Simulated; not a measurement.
## CH₅GaOSi, SMILES O[CH]1[SiH2][GaH]1: a single point in a Gaussian basis, step by step

With the program through its Python package.

The cells in order, each with its output:

In [1]:
```python
import dft as az

geometry_ang = [
    ('O', (0.0908, 0.6154, -1.4885)),
    ('C', (-0.0042, 0.6509, -0.1076)),
    ('Si', (0.7127, -0.9327, 0.518)),
    ('Ga', (-0.5458, 0.162, 1.5459)),
    ('H', (-0.8541, 0.966, -1.794)),
    ('H', (0.5767, 1.5319, 0.2853)),
    ('H', (2.0923, -1.1363, -0.0791)),
    ('H', (-0.0967, -2.0436, 0.1823)),
    ('H', (-1.8832, 0.1402, 0.9206)),
]
mol = az.Crystal.molecule()
for symbol, xyz in geometry_ang:
    mol = mol.atom(symbol, xyz)

calc = (
    mol.calculation()
    .basis(gaussian='def2-SVPD')
    .correlation('mp2')
)
trace = []
out = calc.session().plan().execute(on_event=trace.append)
report = out.report

report['positions_ang']
```
Out [1]:
```text
[[0.0908, 0.6154, -1.4885], [-0.0042, 0.6509, -0.1076], [0.7127, -0.9327, 0.518],
 [-0.5458, 0.162, 1.5459], [-0.8541, 0.966, -1.794], [0.5767, 1.5319, 0.2853],
 [2.0923, -1.1363, -0.0791], [-0.0967, -2.0436, 0.1823], [-1.8832, 0.1402, 0.9206]]
```

In [2]:
```python
for event in trace:
    if event['event'] == 'mean_field_evaluation' and event['data']['evaluation'] <= 25:
        print('pass {evaluation:3d}  E = {energy_ev:.6f} eV  gradient {gradient_ev:.1e}'.format(**event['data']))
```
```text
pass   1  E = -63319.983596 eV  gradient 3.7e+01
pass   2  E = -63320.106859 eV  gradient 3.7e+01
pass   3  E = -63322.432283 eV  gradient 2.6e+01
pass   4  E = -63323.841392 eV  gradient 4.1e+00
pass   5  E = -63323.911495 eV  gradient 1.2e+00
pass   6  E = -63323.911858 eV  gradient 1.2e+00
pass   7  E = -63323.914072 eV  gradient 1.2e+00
pass   8  E = -63323.920090 eV  gradient 4.4e-01
pass   9  E = -63323.921154 eV  gradient 1.2e-01
pass  10  E = -63323.921155 eV  gradient 1.2e-01
pass  11  E = -63323.921335 eV  gradient 3.5e-04
pass  12  E = -63323.921335 eV  gradient 7.2e-04
pass  13  E = -63323.921335 eV  gradient 2.4e-06
pass  14  E = -63323.921335 eV  gradient 5.5e-06
```

In [3]:
```python
for key in ('converged', 'free_energy_ev', 'reference_energy_ev', 'n_frozen', 'n_occupied', 'n_virtual'):
    print(f'{key:22s} {report[key]}')
```
```text
converged              True
free_energy_ev         -63342.59496152046
reference_energy_ev    -63323.9213351859
n_frozen               16
n_occupied             [16, 16]
n_virtual              [113, 113]
```

In [4]:
```python
parts = report['correlation']
for name in ('random_phase', 'coupled_cluster', 'perturbative'):
    if name in parts:
        print(f'{name:16s} {parts[name]["energy"]["hartree"]:12.7f} Ha')
if 'second_order' in parts:
    pair = parts['second_order']
    print(f'MP2 same spin {pair["same_spin"]["hartree"]:.7f} Ha, opposite spin {pair["opposite_spin"]["hartree"]:.7f} Ha')
```
```text
MP2 same spin -0.1853180 Ha, opposite spin -0.5009251 Ha
```

In [5]:
```python
state = report['mean_field']['state']
print(f'mean field: {state["energy"]["hartree"]:.7f} Ha, <S^2> = {abs(state["spin_squared"]):.4f}, stability: {state.get("stability", {}).get("kind")}')
```
```text
mean field: -2327.1111866 Ha, <S^2> = 0.0000, stability: minimum
```

Notes:
- The settings weren't tested for convergence.
- The geometry is a force-field or estimated start, not a minimum of this method, and the basis set is short of its limit.
- S² is that of the Hartree-Fock reference.
- Early passes use coarser integrals and grids, so their energies can't be compared with the last.
- Wall time of the script: 6.5 s on 1 thread of Arm Neoverse V1, with other jobs on the host, peak memory 0.39 GiB.

(Lines on the test bed's own set-up are left out of the output.)
